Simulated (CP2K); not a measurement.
# CH5BO2Si (SMILES C[SiH]1OB1O): AM1

Aim: the energy change on altering one bond length of CH5BO2Si at AM1, from 2 runs. 

The results are computed with CP2K 2026.2.

1 further run of the same task is left out (set aside as unsound or not needed).

## 1. Starting point

The species is CH5BO2Si (10 atoms), meant as a singlet with charge 0. SMILES: `C[SiH]1OB1O`. Geometry: relaxed at GFN2-xTB. This is one conformer, not always the lowest.

Bond lengths: C1–Si2 1.899 Å, Si2–O3 1.785 Å, Si2–B4 1.880 Å, O3–B4 1.356 Å, B4–O5 1.329 Å, C1–H6 1.087 Å, C1–H7 1.086 Å, C1–H8 1.088 Å, Si2–H9 1.464 Å, O5–H10 0.960 Å. Some angles: C1–Si2–O3 108.3°, C1–Si2–B4 124.2°, O3–Si2–B4 43.3°, Si2–O3–B4 72.1°, Si2–B4–O3 64.6°, Si2–B4–O5 160.8°, O3–B4–O5 134.6°, C1–Si2–H9 110.6°, O3–Si2–H9 103.5°, B4–Si2–H9 121.4°.

## 2. The energy at AM1

The input, molecule.pdb:

```
HETATM    1 C    MOL A   1      -1.659  -0.595   0.288  1.00  0.00           C
HETATM    2 Si   MOL A   1      -0.007   0.219   0.752  1.00  0.00          SI
HETATM    3 O    MOL A   1       1.291  -0.572  -0.183  1.00  0.00           O
HETATM    4 B    MOL A   1       1.298   0.748  -0.493  1.00  0.00           B
HETATM    5 O    MOL A   1       2.025   1.513  -1.300  1.00  0.00           O
HETATM    6 H    MOL A   1      -1.871  -0.499  -0.774  1.00  0.00           H
HETATM    7 H    MOL A   1      -2.481  -0.141   0.834  1.00  0.00           H
HETATM    8 H    MOL A   1      -1.654  -1.657   0.526  1.00  0.00           H
HETATM    9 H    MOL A   1       0.342  -0.080   2.142  1.00  0.00           H
HETATM   10 H    MOL A   1       2.715   1.062  -1.793  1.00  0.00           H
END
```

The input, qs.inp:

```
&GLOBAL
  PROJECT qs
  RUN_TYPE ENERGY
  PRINT_LEVEL MEDIUM
&END GLOBAL

&FORCE_EVAL
  METHOD Quickstep
  &DFT
    CHARGE 0
    MULTIPLICITY 1
    &QS
      METHOD AM1
      EPS_DEFAULT 1.0E-10
      &SE
        &COULOMB
          CUTOFF [angstrom] 50
          RC_RANGE [angstrom] 0
        &END COULOMB
        &EXCHANGE
          CUTOFF [angstrom] 50
          RC_RANGE [angstrom] 0
        &END EXCHANGE
      &END SE
    &END QS
    &POISSON
      PERIODIC NONE
      POISSON_SOLVER ANALYTIC
    &END POISSON
    &SCF
      SCF_GUESS ATOMIC
      EPS_SCF 1.0E-06
      MAX_SCF 30
      &OT ON
        MINIMIZER DIIS
        PRECONDITIONER FULL_ALL
      &END OT
      &OUTER_SCF
        EPS_SCF 1.0E-06
        MAX_SCF 5
      &END OUTER_SCF
    &END SCF
    &PRINT
      &MOMENTS
        PERIODIC F
        REFERENCE COM
        MAX_MOMENT 1
      &END MOMENTS
      &MO_CUBES
        NLUMO 3
        NHOMO -1
        WRITE_CUBE F
      &END MO_CUBES
      &HIRSHFELD OFF
      &END HIRSHFELD
    &END PRINT
  &END DFT
  &SUBSYS
    &CELL
      ABC [angstrom] 13.2 11.2 11.9
      PERIODIC NONE
    &END CELL
    &TOPOLOGY
      COORD_FILE_NAME molecule.pdb
      COORD_FILE_FORMAT PDB
      CONN_FILE_FORMAT OFF
      &CENTER_COORDINATES
      &END CENTER_COORDINATES
    &END TOPOLOGY
  &END SUBSYS
&END FORCE_EVAL
```

Launch:

```sh
$ OMP_NUM_THREADS=1 cp2k.psmp -i qs.inp > qs.out 2>&1
```

Log:

```text
CP2K| version string:                                       CP2K version 2026.2
[...]
 GLOBAL| Method name                                                        CP2K
[...]
 GLOBAL| Run type                                                         ENERGY
[...]
                             - Atoms:                                         10
[...]
                             - Spherical basis functions:                     25
[...]
 Number of electrons:                                                         28
[...]
     1 OT DIIS     0.15E+00    0.0     0.35685541       -31.1665122292 -3.12E+01
[...]
     9 OT DIIS     0.15E+00    0.0     0.00000056       -36.4711471717 -3.35E-10
  *** SCF run converged in     9 steps ***
  Core-core repulsion energy [eV]:                           1825.95883904904008
  Core Hamiltonian energy [eV]:                             -1603.59817299329757
  Two-electron integral energy [eV]:                        -2429.58210286530493
  Electronic energy [eV]:                                   -2818.38922442595003
  Total energy [eV]:                                         -992.43038537690973
  Atomic reference energy [eV]:                               987.17343741139803
  Heat of formation [kcal/mol]:                              -121.22810961336923
[...]
 SE_DIPOLE| Moment [Debye]          1.07409808      -0.68409471      -0.34706442
 SE_DIPOLE| Derivative [a.u.]       0.00000000       0.00000000       0.00000000
 *** WARNING in qs_scf_post_se.F:140 :: Printing of MO cube files not ***
 *** implemented for Semi-Empirical method.                           ***
 ENERGY| Total FORCE_EVAL ( QS ) energy [hartree]            -36.471147171656767
[...]
```

It took 0.56 s on 1 thread of Arm Neoverse V1, shared host.

## 3. The distorted shape

The input, molecule.pdb:

```
HETATM    1 C    MOL A   1      -1.732  -0.672   0.369  1.00  0.00           C
HETATM    2 Si   MOL A   1      -0.079   0.143   0.833  1.00  0.00          SI
HETATM    3 O    MOL A   1       1.219  -0.648  -0.103  1.00  0.00           O
HETATM    4 B    MOL A   1       1.225   0.672  -0.412  1.00  0.00           B
HETATM    5 O    MOL A   1       2.025   1.513  -1.300  1.00  0.00           O
HETATM    6 H    MOL A   1      -1.944  -0.575  -0.693  1.00  0.00           H
HETATM    7 H    MOL A   1      -2.553  -0.217   0.914  1.00  0.00           H
HETATM    8 H    MOL A   1      -1.727  -1.733   0.607  1.00  0.00           H
HETATM    9 H    MOL A   1       0.270  -0.157   2.222  1.00  0.00           H
HETATM   10 H    MOL A   1       2.715   1.062  -1.793  1.00  0.00           H
END
```

The input, job.inp:

```
&GLOBAL
  PROJECT_NAME job
  RUN_TYPE ENERGY
  PRINT_LEVEL MEDIUM
&END GLOBAL

&FORCE_EVAL
  METHOD QUICKSTEP
  &DFT
    # Quickstep
    &QS
      METHOD AM1
      EPS_DEFAULT 1.0E-10
      &SE
        &COULOMB
          CUTOFF [angstrom] 50
          RC_RANGE [angstrom] 0
        &END COULOMB
        &EXCHANGE
          CUTOFF [angstrom] 50
          RC_RANGE [angstrom] 0
        &END EXCHANGE
      &END SE
    &END QS
    # no periodic images
    &POISSON
      PERIODIC NONE
      POISSON_SOLVER ANALYTIC
    &END POISSON
    # self-consistent field
    &SCF
      SCF_GUESS ATOMIC
      EPS_SCF 1.0E-06
      MAX_SCF 30
      &OT
        MINIMIZER DIIS
        PRECONDITIONER FULL_ALL
      &END OT
      &OUTER_SCF
        EPS_SCF 1.0E-06
        MAX_SCF 5
      &END OUTER_SCF
    &END SCF
    # extra output
    &PRINT
      &MOMENTS
        PERIODIC F
        REFERENCE COM
        MAX_MOMENT 1
      &END MOMENTS
      &MO_CUBES
        NLUMO 3
        NHOMO -1
        WRITE_CUBE F
      &END MO_CUBES
      &HIRSHFELD OFF
      &END HIRSHFELD
    &END PRINT
  &END DFT
  # atoms, cell and kinds
  &SUBSYS
    # box in angstrom
    &CELL
      ABC 13.3 11.2 12
      PERIODIC NONE
    &END CELL
    &TOPOLOGY
      COORD_FILE_NAME molecule.pdb
      COORD_FILE_FORMAT PDB
      CONN_FILE_FORMAT OFF
      &CENTER_COORDINATES
      &END CENTER_COORDINATES
    &END TOPOLOGY
  &END SUBSYS
&END FORCE_EVAL
```

Launch:

```sh
$ OMP_NUM_THREADS=1 cp2k.psmp -i job.inp -o job.out
```

Log:

```text
CP2K| version string:                                       CP2K version 2026.2
[...]
 GLOBAL| Method name                                                        CP2K
[...]
 GLOBAL| Run type                                                         ENERGY
[...]
                             - Atoms:                                         10
[...]
                             - Spherical basis functions:                     25
[...]
 Number of electrons:                                                         28
[...]
     1 OT DIIS     0.15E+00    0.0     0.34860226       -31.2516430627 -3.13E+01
[...]
     9 OT DIIS     0.15E+00    0.0     0.00000052       -36.4532193583 -2.92E-10
  *** SCF run converged in     9 steps ***
  Core-core repulsion energy [eV]:                           1796.55903942206510
  Core Hamiltonian energy [eV]:                             -1603.67231059072833
  Two-electron integral energy [eV]:                        -2369.65854719324489
  Electronic energy [eV]:                                   -2788.50158418735100
  Total energy [eV]:                                         -991.94254476528579
  Atomic reference energy [eV]:                               987.17343741139803
  Heat of formation [kcal/mol]:                              -109.97823696334730
[...]
 SE_DIPOLE| Moment [Debye]          1.50406696      -0.30978059      -0.78481910
 SE_DIPOLE| Derivative [a.u.]       0.00000000       0.00000000       0.00000000
 *** WARNING in qs_scf_post_se.F:140 :: Printing of MO cube files not ***
 *** implemented for Semi-Empirical method.                           ***
 ENERGY| Total FORCE_EVAL ( QS ) energy [hartree]            -36.453219358275589
[...]
```

Run time: 0.56 s. Hardware: 1 thread of Arm Neoverse V1, shared host.

## 4. Results

At AM1:

```
                                                         quantity            value
                                        first shape: total energy     -36.47115 Eh
                                       first shape: dipole moment           1.32 D
                                   first shape: heat of formation  -121.2 kcal/mol
                                    distorted shape: total energy     -36.45322 Eh
                                   distorted shape: dipole moment           1.72 D
                               distorted shape: heat of formation  -110.0 kcal/mol
energy change with the B4–O5 bond stretched from 1.329 to 1.461 Å         0.488 eV
```

With the B4–O5 bond stretched from 1.329 to 1.461 Å the energy rises by 0.49 eV (11.2 kcal/mol). The first shape isn't relaxed at this level, so the change isn't measured from a minimum.
